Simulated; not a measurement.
# K2Mn: a trial structure relaxed, part 4 of 4

Where does K2Mn go from the start given, cubic Laves (C15) type (Fd-3m, No. 227)?

DFT PBE, scalar-relativistic, plane waves, PAW. The steps go on from the part before.

**5. Variant: ecutwfc 550 eV, scf.algorithm density_mixing**

File input.yaml:

```yaml
crystal:
  lattice:
    - [0.0, 5.2838719809, 5.2838719809]
    - [5.2838719809, 0.0, 5.2838719809]
    - [5.2838719809, 5.2838719809, 0.0]
  atoms:
    - { symbol: K, position: [0.125, 0.125, 0.125] }
    - { symbol: K, position: [0.625, 0.125, 0.125] }
    - { symbol: K, position: [0.125, 0.125, 0.625] }
    - { symbol: K, position: [0.125, 0.625, 0.125] }
    - { symbol: Mn, position: [0.5, 0.5, 0.5], spin: 5.16 }
    - { symbol: Mn, position: [0.75, 0.75, 0.75], spin: 5.16 }
basis:
  ecutwfc: "550 eV"
kpoints:
  mp_grid: { grid: [6, 6, 6] }
hamiltonian:
  xc: pbe
scf:
  occupations: { method: gaussian, width: 0.1 }
  algorithm: density_mixing
output:
  forces: true
  eigenvalues: true
  stress: true
magnetization:
  spin_polarized: true
```

The run is started by

```
$ dft run input.yaml --threads 1 --pin off --max-ram 2560MiB --backend cpu --events-out ev --progress --plain --runs-dir out
```

The program printed:

```text
Warning: where an SCF of this run starts from atoms to list the orders of its open shells, Mn (sites 4, 5, from 0) starts with 5.00 μB on its 3d shell, in the place of the 5.16 μB that the deck gives it: its open shells can hold no more by Hund's first rule. To start from spheres of the given moment, type scf.initial_density.shell_occupations: []
Warning: RAYON_NUM_THREADS=1 ignored (pool sized by the plan → 1); use --threads N
Engine: dft, aarch64-unknown-linux-gnu
Pseudopotentials: kind: paw
Pseudopotential: K, paw, valence charge 9, recommended cutoff 420 eV (normal), K.paw
Pseudopotential: Mn, paw, valence charge 15, recommended cutoff 420 eV (normal), Mn.paw
Functional definition: PBE
  parameter kappa = 0.804
  parameter beta = 0.06672455060314922
  exchange = pbe_x(kappa = kappa, mu = beta*pi^2/3)
  correlation = pbe_c(beta = beta)
Crystal: 6 atoms, lattice volume = 295.044 Å³
Basis set: ecut = 550 eV, 8657 PW (Γ), exchange–correlation on 120×120×120 points (8 copies of the dense FFT grid, shifted against one another)
Bands: 46, of which v1, the nominal top of the filled ones, is band 33 counted from 1 (32 counted from 0)
Symmetry: 48 space group operations
Space group: Fd-3m (ITA 227), of the structure as read, at distance tolerance 6.7e-5 Å
Magnetic group: BNS 227.128 (UNI 1630), of the structure as read, at distance tolerance 6.7e-5 Å
k-points: 16 of 216
Non-local potential: K, projectors of the file, l = 0: 3, l = 1: 2, l = 2: 2
Non-local potential: Mn, projectors of the file, l = 0: 3, l = 1: 2, l = 2: 3, l = 3: 1
PAW form: soft (Blöchl's): semilocal exchange-correlation on the pseudo side does not see the compensation charge
PAW one-centre angular grid: K, 110 points (default); XC on 64 Gauss nodes
PAW one-centre angular grid: Mn, 590 points (default); XC on 64 Gauss nodes
Initial density: superposition of atomic densities (chi_scale 0.1, normalization cell, long waves kept (reshape's long-wave potential 0.01 eV rms))
Starting moments: Σ|m| = 10.32 μB on 2 of 6 sites
Initial wavefunctions: pseudopotential atomic-orbital guess
Functional: x = pbe(κ = 0.804, μ = 0.2195149727645171), c = pbe(β = 0.06672455060314922)
iter 1 solved again at ethr=2.49e-3 eV; its pass at ethr=3.10e-3 eV (dr2=1.64e0 eV) is discarded
SCF iter   1: F=—  HF=-13942.733142 eV  |F-HF|=—  |Δ(HF+E_count)|=         —  Δρ=6.84e-3 (↑6.84e-3 ↓6.37e-3)  dr2=1.77e0  dr2_m=1.01e-2  M=9.905 μB ∫|m|=10.205 μB  β_m=0.30  ethr=2.49e-3  ⟨swp⟩=1.0  Hψ=8080  notcnv=0
Mixer restart at iter 1: flushing history
preconditioner: auto → Kerker (q_TF=auto, 2.126 Å⁻¹)  [metal: Δε(μ)=0.001 eV  Ē_g=3.677 eV  σ=0.100 eV  W_gap=0.01  n_scr=58 (ndim 8)  ℏωp=9.2 eV  f_vac=0.000  D(μ)=5.73/eV (n_scr^D=26)]
spin=Collinear: Kerker preconditioning applied to the charge; magnetization (m = ρ↑ − ρ↓) channel mixes plain (no charge-response kernel on spin).
SCF iter   2: F=—  HF=-13942.561605 eV  |F-HF|=—  |Δ(HF+E_count)|=   1.72e-1  Δρ=4.91e-3 (↑4.65e-3 ↓4.91e-3)  dr2=9.10e-1  dr2_m=4.98e-3  M=9.775 μB ∫|m|=10.181 μB  β_m=0.60  ethr=2.49e-3  ⟨swp⟩=2.0  Hψ=1787  notcnv=0
SCF iter   3: F=—  HF=-13942.484763 eV  |F-HF|=—  |Δ(HF+E_count)|=   7.68e-2  Δρ=3.33e-3 (↑2.97e-3 ↓3.33e-3)  dr2=5.71e-2  dr2_m=2.35e-2  M=9.471 μB ∫|m|=10.053 μB  β_m=0.63  ethr=1.38e-3  ⟨swp⟩=3.6  Hψ=2546  notcnv=0  defer=42
SCF iter   4: F=—  HF=-13942.507974 eV  |F-HF|=—  |Δ(HF+E_count)|=   2.32e-2  Δρ=3.80e-3 (↑1.24e-3 ↓3.80e-3)  dr2=3.13e-2  dr2_m=1.53e-2  M=9.310 μB ∫|m|=9.947 μB  β_m=0.82  ethr=8.65e-5  ⟨swp⟩=2.0  Hψ=1838  notcnv=0  defer=48
SCF iter   5: F=—  HF=-13942.530047 eV  |F-HF|=—  |Δ(HF+E_count)|=   2.21e-2  Δρ=2.62e-3 (↑1.53e-3 ↓2.62e-3)  dr2=4.73e-2  dr2_m=1.27e-3  M=9.304 μB ∫|m|=9.966 μB  β_m=0.67  ethr=4.74e-5  ⟨swp⟩=2.1  Hψ=2885  notcnv=0  defer=59
SCF iter   6: F=—  HF=-13942.526703 eV  |F-HF|=—  |Δ(HF+E_count)|=   3.34e-3  Δρ=1.24e-3 (↑6.21e-4 ↓1.24e-3)  dr2=1.02e-2  dr2_m=3.59e-4  M=9.275 μB ∫|m|=9.958 μB  β_m=0.84  ethr=4.74e-5  ⟨swp⟩=2.0  Hψ=2015  notcnv=0  defer=71
SCF iter   7: F=—  HF=-13942.526120 eV  |F-HF|=—  |Δ(HF+E_count)|=   5.83e-4  Δρ=1.35e-4 (↑1.28e-4 ↓1.35e-4)  dr2=1.80e-4  dr2_m=5.10e-6  M=9.245 μB ∫|m|=9.956 μB  β_m=0.92  ethr=1.55e-5  ⟨swp⟩=2.0  Hψ=1859  notcnv=0  defer=81
SCF iter   8: F=—  HF=-13942.526204 eV  |F-HF|=—  |Δ(HF+E_count)|=   8.40e-5  Δρ=2.41e-5 (↑1.18e-5 ↓2.41e-5)  dr2=3.82e-6  dr2_m=5.12e-7  M=9.234 μB ∫|m|=9.961 μB  β_m=0.96  ethr=2.73e-7  ⟨swp⟩=2.3  Hψ=2105  notcnv=0  defer=82
SCF iter   9: F=—  HF=-13942.526216 eV  |F-HF|=—  |Δ(HF+E_count)|=   1.22e-5  Δρ=1.76e-5 (↑3.63e-6 ↓1.76e-5)  dr2=1.25e-6  dr2_m=2.31e-7  M=9.232 μB ∫|m|=9.963 μB  β_m=0.98  ethr=5.78e-9  ⟨swp⟩=2.8  Hψ=2242  notcnv=0  defer=82
SCF iter  10: F=—  HF=-13942.526218 eV  |F-HF|=—  |Δ(HF+E_count)|=   1.44e-6  Δρ=1.95e-6 (↑1.36e-6 ↓1.95e-6)  dr2=1.10e-8  dr2_m=5.38e-9  M=9.232 μB ∫|m|=9.964 μB  β_m=0.99  ethr=1.90e-9  ⟨swp⟩=2.0  Hψ=2163  notcnv=0  defer=82
SCF iter  11: F=-13942.526218 eV  HF=-13942.526218 eV  |F-HF|=9.47e-9  |Δ(HF+E_count)|=   1.16e-7  Δρ=1.51e-6 (↑8.20e-7 ↓1.51e-6)  dr2=1.55e-8  dr2_m=8.62e-10  M=9.232 μB ∫|m|=9.964 μB  ethr=1.67e-11  ⟨swp⟩=9.1  Hψ=6547  notcnv=0
SCF 1 converged in 11 iterations: F = -13942.526218 eV  dr2 = 1.55e-8
SCF converged after 11 iterations
Magnetization: 9.2316 μB (37.6158 up, 28.3842 down)
Absolute magnetization: 9.9638 μB (∫|ρ↑−ρ↓|, with the PAW one-centre terms)
Spin contamination: 0.3936 ħ² per cell (⟨S²⟩ above its minimum at these occupations)
Per-site moments (μB) at R_I (Å): [(-0.0228789859913209, 1.5412079548040938), (-0.022878985991320978, 1.5412079548040938), (-0.022878985991322376, 1.5412079548040938), (-0.02287898599132055, 1.5412079548040938), (4.780096459534812, 1.8072265200945892), (4.780096459534813, 1.8072265200945892)]
Free energy (F): -13942.526218 eV
Harris-Foulkes:  -13942.526218 eV  (|F-HF|=9.47e-9)
Internal energy: -13942.489385 eV  (E = F + TS)
E sigma→0 (E₀):  -13942.507801 eV
Entropy (-TS):   -0.036833 eV (-6.139 meV/atom)
Fermi energy:    3.391111 eV
--- Per-component energies (eV) ---
  E_band       = -1362.028767
  E_kinetic    = 1599.031617
  E_local      = -8807.257187  (includes V_loc(G=0)·N_el)
  E_nonlocal   = 561.730405
  E_hartree    = 3474.924598
  E_xc         = -751.649523
  E_vxc        = -928.580487  (∫ρ·V_xc dr)
  E_paw        = -5742.784506  (= ΣΔE_a)
  E_vpaw       = -736.791486  (= ΣTr[D̂ρ^β])
  E_aug_tail   = -0.000012  (compensation charges beyond the density's cutoff)
  E_ewald      = -4276.484777
  E_smearing   = -0.036833  (= −TS)
  E_closure    = -0.000000  (closes the sum)
  Σ components = -13942.526218   (vs F -13942.526218, Δ=0.00e0)
--- Forces (eV/Å), atoms counted from 1 ---
  atom   1  K      0.00000000     0.00000000     0.00000000
  atom   2  K      0.00000000    -0.00000000    -0.00000000
  atom   3  K      0.00000000    -0.00000000     0.00000000
  atom   4  K      0.00000000    -0.00000000    -0.00000000
  atom   5  Mn     0.00000000     0.00000000     0.00000000
  atom   6  Mn     0.00000000     0.00000000    -0.00000000
  max |Σ_I F_I| component: 6.94e-18 eV/Å
--- Stress (GPa, compression-positive) ---
        0.000207       0.000000       0.000000
        0.000000       0.000207       0.000000
        0.000000       0.000000       0.000207
  P = ⅓ Tr σ = 0.0002 GPa (0.002 kbar)
--- Band table (eV; the first three rows and the last of 32) ---
  k-point 0 ↑: bands = ["-79.1257", "-79.1257", "-47.8697", "-47.8697", "-47.8697", "-47.8697", "-47.8697", "-47.8697", "-28.7493", "-28.6999", "-28.6999", "-28.6999", "-12.6345", "-12.3374", "-12.3374", "-12.3374", "-12.2324", "-12.2324", "-12.0872", "-12.0872", "-12.0872", "-12.0697", "-12.0697", "-12.0697", "-0.2172", "-0.2022", "-0.2022", "-0.2022", "-0.1667", "-0.1667", "-0.1463", "-0.1463", "-0.1463", "-0.0977", "-0.0977", "2.3230", "3.1799", "3.8810", "3.8810", "3.8810", "4.6795", "4.6795", "4.6795", "5.1734", "5.1734", "5.1734"]
  k-point 1 ↑: bands = ["-79.1257", "-79.1257", "-47.8697", "-47.8697", "-47.8697", "-47.8697", "-47.8697", "-47.8697", "-28.7469", "-28.7024", "-28.6999", "-28.6999", "-12.6143", "-12.3351", "-12.3288", "-12.3288", "-12.2279", "-12.2279", "-12.1128", "-12.0937", "-12.0937", "-12.0771", "-12.0771", "-12.0697", "-0.2041", "-0.2041", "-0.2026", "-0.1648", "-0.1640", "-0.1640", "-0.1449", "-0.1449", "-0.0997", "-0.0997", "-0.0926", "2.0551", "3.0534", "3.8354", "3.8354", "4.0147", "4.6550", "4.6550", "4.6943", "5.3335", "5.3335", "5.4443"]
  k-point 2 ↑: bands = ["-79.1257", "-79.1257", "-47.8697", "-47.8697", "-47.8697", "-47.8697", "-47.8697", "-47.8697", "-28.7410", "-28.7084", "-28.7000", "-28.7000", "-12.5682", "-12.3258", "-12.3113", "-12.3113", "-12.2099", "-12.2099", "-12.1745", "-12.1267", "-12.1267", "-12.0809", "-12.0809", "-12.0697", "-0.2058", "-0.2051", "-0.2051", "-0.1686", "-0.1653", "-0.1653", "-0.1358", "-0.1358", "-0.1058", "-0.1058", "0.2104", "1.5243", "2.7651", "3.7771", "3.7771", "4.3376", "4.5597", "4.5597", "4.8112", "5.7576", "5.7576", "5.8617"]
  k-point 15 ↓: bands = ["-74.4149", "-74.4149", "-43.2415", "-43.2415", "-43.2415", "-43.2415", "-43.2414", "-43.2414", "-28.7343", "-28.7343", "-28.7095", "-28.7095", "-12.4432", "-12.4432", "-12.2658", "-12.2658", "-12.2198", "-12.2198", "-12.1945", "-12.1945", "-12.1417", "-12.1417", "-12.1035", "-12.1035", "1.5464", "1.5464", "2.5330", "2.5330", "3.5229", "3.5229", "3.6507", "3.6507", "3.7425", "3.7425", "3.8382", "3.8382", "3.8910", "3.8910", "4.4841", "4.4841", "5.2131", "5.2131", "6.0661", "6.0661", "6.5757", "6.5757"]
```

It took 54 s on 1 thread of Arm Neoverse V1, shared host; peak memory 0.94 GiB.

```tsv
run	ending	energy change	pressure (GPa)	gap (eV)	abs. moment (μB)	force (eV/Å)	cycles	time
step 4	converged	0	0.0	0.00	9.96	0.00	-	2.4 min
variant	converged	-1.1 meV/atom	0.0	0.00	9.96	0.00	11	54 s
```

Changing the cutoff and solver moves the energy by -1.1 meV/atom. More plane waves (550 against 420 eV) lower the energy, so the reference carries about that much basis error.

**6. Results**

This closing draws on all 4 parts. Changes of volume or cell count from the first structure of part 1.

Formation energies count from the elements, computed with the same settings in runs not shown here.

```
                          quantity                                                                         value
               cell (conventional)  a = 10.568 Å, b = 10.568 Å, c = 10.568 Å, α = 90.00°, β = 90.00°, γ = 90.00°
                       space group                                                               Fd-3m (No. 227)
                            volume                                                                 49.17 Å³/atom
                   gap on the mesh                                                                  none (metal)
formation energy from the elements                                                                +1.059 eV/atom
                    largest moment                                                                       4.78 μB
```

In words: The space group stayed Fd-3m, and from the first guess the volume went from 29.02 to 49.17 Å³/atom. The formation energy of +1.06 eV/atom is positive, so the elements lie lower than this structure; another structure of the compound can lie lower.
